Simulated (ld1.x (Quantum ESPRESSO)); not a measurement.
# Osmium: generating and testing a TM potential

Aim: build the potential from the settings below, then test how well it stands in for the atom: other configurations, scattering, ghost states and the plane-wave cutoff that it needs.

The numbers are computed with ld1.x (Quantum ESPRESSO) 7.5 (PBE, scalar-relativistic, spin-unpolarised reference atom).

## (1) Settings

Typed settings, in words:

```json
{
 "element": "osmium (Os, Z = 76)",
 "type": "norm-conserving Troullier–Martins (Kleinman–Bylander form)",
 "frozen core": "[Xe] 4f14",
 "valence charge": "8",
 "reference configuration": "5d6 6s1.5 6p0.5",
 "partial waves": "6s (bound): rc 2.55 bohr; 6p (bound): rc 2.35 bohr; 5d (bound): rc 2.20 bohr",
 "local potential": "the d channel",
 "core correction": "Bessel-smoothed model core inside 1.50 bohr"
}
```

## (2) The generation run

File Os.in:

```
 &input
   title='Os', zed=76., rel=1, dft='PBE', iswitch=3,
   config='[Xe] 4f14 5d6 6s1.5 6p0.5',
   nld=3, rlderiv=2.75, eminld=-3.0, emaxld=5.0, deld=0.02
 /
 &inputp
   pseudotype=2, tm=.true., lloc=2,
   nlcc=.true., new_core_ps=.true., rcore=1.50,
   file_pseudopw='Os.UPF', file_wfcaegen='ae.wfc', file_wfcncgen='nc.wfc', file_beta='beta', file_chi='chi'
 /
3
6S  1  0   1.50   0.00  2.55  2.55  0.0
6P  2  1   0.50   0.00  2.35  2.35  0.0
5D  3  2   6.00   0.00  2.20  2.20  0.0
 &test
   configts(1)='5d6 6s1.5 6p0.5'
 /
```

Started as:

```
$ ld1.x < Os.in > Os.out
```

Output in Os.out (without the banner and most projector matrices):

```text
     Program LD1 v.7.5
     --------------------------- All-electron run ----------------------------

     Os
     scalar relativistic calculation

     atomic number is 76.00
     dft =PBE   lsd =0 sic =0 latt =0  beta=0.20 tr2=1.0E-14
     Exchange-correlation= PBE
                           (   1   4   3   4   0   0   0)
     mesh =1275 r(mesh) =  98.91557 a.u. xmin = -7.00 dx = 0.01250
     1 Ry =  13.60569312 eV, c = 137.03599908

     n l     nl                  e(Ry)          e(Ha)          e(eV)
     1 0     1S 1( 2.00)     -5430.2155     -2715.1078    -73881.8460
     2 0     2S 1( 2.00)      -945.7669      -472.8834    -12867.8136
     2 1     2P 1( 6.00)      -823.4281      -411.7140    -11203.3095
     3 0     3S 1( 2.00)      -220.1470      -110.0735     -2995.2525
     3 1     3P 1( 6.00)      -184.2322       -92.1161     -2506.6067
     4 0     4S 1( 2.00)       -46.5136       -23.2568      -632.8499
     4 1     4P 1( 6.00)       -34.7364       -17.3682      -472.6135
     3 2     3D 1(10.00)      -144.1457       -72.0728     -1961.2020
     5 0     5S 1( 2.00)        -6.7980        -3.3990       -92.4911
     5 1     5P 1( 6.00)        -3.8061        -1.9031       -51.7849
     4 2     4D 1(10.00)       -20.1235       -10.0617      -273.7937
     4 3     4F 1(14.00)        -3.8889        -1.9445       -52.9118
     5 2     5D 1( 6.00)        -0.5239        -0.2619        -7.1280
     6 0     6S 1( 1.50)        -0.4993        -0.2496        -6.7931
     6 1     6P 1( 0.50)        -0.1273        -0.0636        -1.7319

     final scf error:  1.4E-15 reached in  34 iterations

     Etot =  -34507.533856 Ry,  -17253.766928 Ha, -469498.916079 eV

     Ekin =   38256.727129 Ry,   19128.363565 Ha,  520509.289213 eV
     Encl =  -85527.006162 Ry,  -42763.503081 Ha,-1163654.199568 eV
     Eh   =   13438.988925 Ry,    6719.494463 Ha,  182846.759199 eV
     Exc  =    -676.243749 Ry,    -338.121874 Ha,   -9200.764923 eV

     normalization and overlap integrals

     s(1S/1S) =  1.000000  <r> =   0.0177  <r2> =    0.0004  r(max) =   0.0110
     s(2S/2S) =  1.000000  <r> =   0.0749  <r2> =    0.0066  r(max) =   0.0636
     s(2P/2P) =  1.000000  <r> =   0.0673  <r2> =    0.0055  r(max) =   0.0520
     s(3S/3S) =  1.000000  <r> =   0.1939  <r2> =    0.0430  r(max) =   0.1794
     s(3P/3P) =  1.000000  <r> =   0.1945  <r2> =    0.0439  r(max) =   0.1772
     s(4S/4S) =  1.000000  <r> =   0.4318  <r2> =    0.2104  r(max) =   0.4042
     s(4P/4P) =  1.000000  <r> =   0.4594  <r2> =    0.2400  r(max) =   0.4250
     s(3D/3D) =  1.000000  <r> =   0.1762  <r2> =    0.0364  r(max) =   0.1450
     s(5S/5S) =  1.000000  <r> =   1.0059  <r2> =    1.1362  r(max) =   0.9110
     s(5P/5P) =  1.000000  <r> =   1.1694  <r2> =    1.5492  r(max) =   1.0323
     s(4D/4D) =  1.000000  <r> =   0.4890  <r2> =    0.2767  r(max) =   0.4357
     s(4F/4F) =  1.000000  <r> =   0.5566  <r2> =    0.3822  r(max) =   0.4042
     s(5D/5D) =  1.000000  <r> =   1.7993  <r2> =    3.9050  r(max) =   1.3590
     s(6S/6S) =  1.000000  <r> =   2.9415  <r2> =    9.9001  r(max) =   2.4455
     s(6P/6P) =  1.000000  <r> =   4.5712  <r2> =   24.7805  r(max) =   3.4704

     ------------------------ End of All-electron run ------------------------

     --------------------- Generating NC pseudopotential ---------------------

      Generating local pot.: lloc=2, matching radius rcloc =   2.2000

      Computing core charge for nlcc:

       r > 1.50 : true rho core
      Core charge pseudized with two Bessel functions
      Integrated core pseudo-charge :  14.93

      Wfc   6S  rcut= 2.571  Using Troullier-Martins method

      Wfc   6P  rcut= 2.326  Using Troullier-Martins method

     ------------------- End of pseudopotential generation -------------------

     [... the all-electron block is printed once more ...]


     Computing logarithmic derivative in   2.75395
     Computing logarithmic derivative in   2.75395
     Computing the partial wave expansion
     R is outside the sphere for l=    0 j= 0.00
     R is outside the sphere for l=    1 j= 0.00
       no projector for channel:   2

     ---------------------- Testing the pseudopotential ----------------------

     Os
     scalar relativistic calculation

     atomic number is 76.00   valence charge is  8.00
     dft =PBE   lsd =0 sic =0 latt =0  beta=0.20 tr2=1.0E-14
     mesh =1275 r(mesh) =  98.91557 xmin = -7.00 dx = 0.01250

     n l     nl             e AE (Ry)        e PS (Ry)    De AE-PS (Ry)
     3 2     5D   1( 6.00)       -0.52390       -0.52390        0.00000
     1 0     6S   1( 1.50)       -0.49928       -0.49928        0.00000
     2 1     6P   1( 0.50)       -0.12729       -0.12729       -0.00000

     eps = 5.1E-15  iter = 11

     Etot =  -34507.533856 Ry,  -17253.766928 Ha, -469498.916079 eV
     Etotps =   -57.033688 Ry,     -28.516844 Ha,    -775.982855 eV

     Ekin =      24.270358 Ry,      12.135179 Ha,     330.215037 eV
     Encl =     -74.246426 Ry,     -37.123213 Ha,   -1010.174090 eV
     Ehrt =      27.268333 Ry,      13.634167 Ha,     371.004571 eV
     Ecxc =     -35.227702 Ry,     -17.613851 Ha,    -479.297300 eV
     (Ecc =     -26.722764 Ry,     -13.361382 Ha,    -363.581730 eV)
     Epseu=       0.901749 Ry,       0.450875 Ha,      12.268927 eV

     ---------------------- End of pseudopotential test ----------------------
```

Run time: 1.8 s. Hardware: 1 thread of Neoverse-V1, shared host. (Generation and the later configuration tests together.)

Partial waves on a coarse radial grid (AE all-electron, PS pseudo):

| r (bohr) | 5d AE | 5d PS | 6s AE | 6s PS |
| --- | --- | --- | --- | --- |
| 0.128 | 0.2342 | 0.0036 | -0.1293 | 0.0123 |
| 0.255 | -0.1876 | 0.0272 | 0.1004 | 0.0253 |
| 0.382 | -0.3703 | 0.0848 | 0.1784 | 0.0399 |
| 0.510 | -0.2023 | 0.1812 | -0.0275 | 0.0572 |
| 0.638 | 0.0840 | 0.3085 | -0.2284 | 0.0780 |
| 0.765 | 0.3502 | 0.4486 | -0.3133 | 0.1032 |
| 0.893 | 0.5550 | 0.5832 | -0.2888 | 0.1345 |
| 1.020 | 0.6908 | 0.6925 | -0.1933 | 0.1723 |
| 1.148 | 0.7697 | 0.7674 | -0.0615 | 0.2179 |
| 1.275 | 0.8044 | 0.8053 | 0.0781 | 0.2705 |
| 1.402 | 0.8079 | 0.8114 | 0.2107 | 0.3294 |
| 1.530 | 0.7903 | 0.7940 | 0.3287 | 0.3928 |
| 1.658 | 0.7591 | 0.7616 | 0.4274 | 0.4566 |
| 1.785 | 0.7202 | 0.7212 | 0.5058 | 0.5161 |
| 1.912 | 0.6771 | 0.6773 | 0.5658 | 0.5680 |
| 2.040 | 0.6320 | 0.6320 | 0.6097 | 0.6094 |
| 2.168 | 0.5869 | 0.5869 | 0.6389 | 0.6385 |
| 2.295 | 0.5433 | 0.5433 | 0.6558 | 0.6557 |
| 2.422 | 0.5015 | 0.5015 | 0.6624 | 0.6624 |
| 2.550 | 0.4616 | 0.4616 | 0.6607 | 0.6607 |
| 2.678 | 0.4240 | 0.4240 | 0.6521 | 0.6521 |
| 2.805 | 0.3892 | 0.3892 | 0.6383 | 0.6383 |
| 2.932 | 0.3568 | 0.3568 | 0.6202 | 0.6202 |
| 3.060 | 0.3265 | 0.3265 | 0.5990 | 0.5990 |
| 3.188 | 0.2985 | 0.2985 | 0.5753 | 0.5753 |
| 3.315 | 0.2730 | 0.2730 | 0.5504 | 0.5504 |

(Continued in part 2 of 2.)
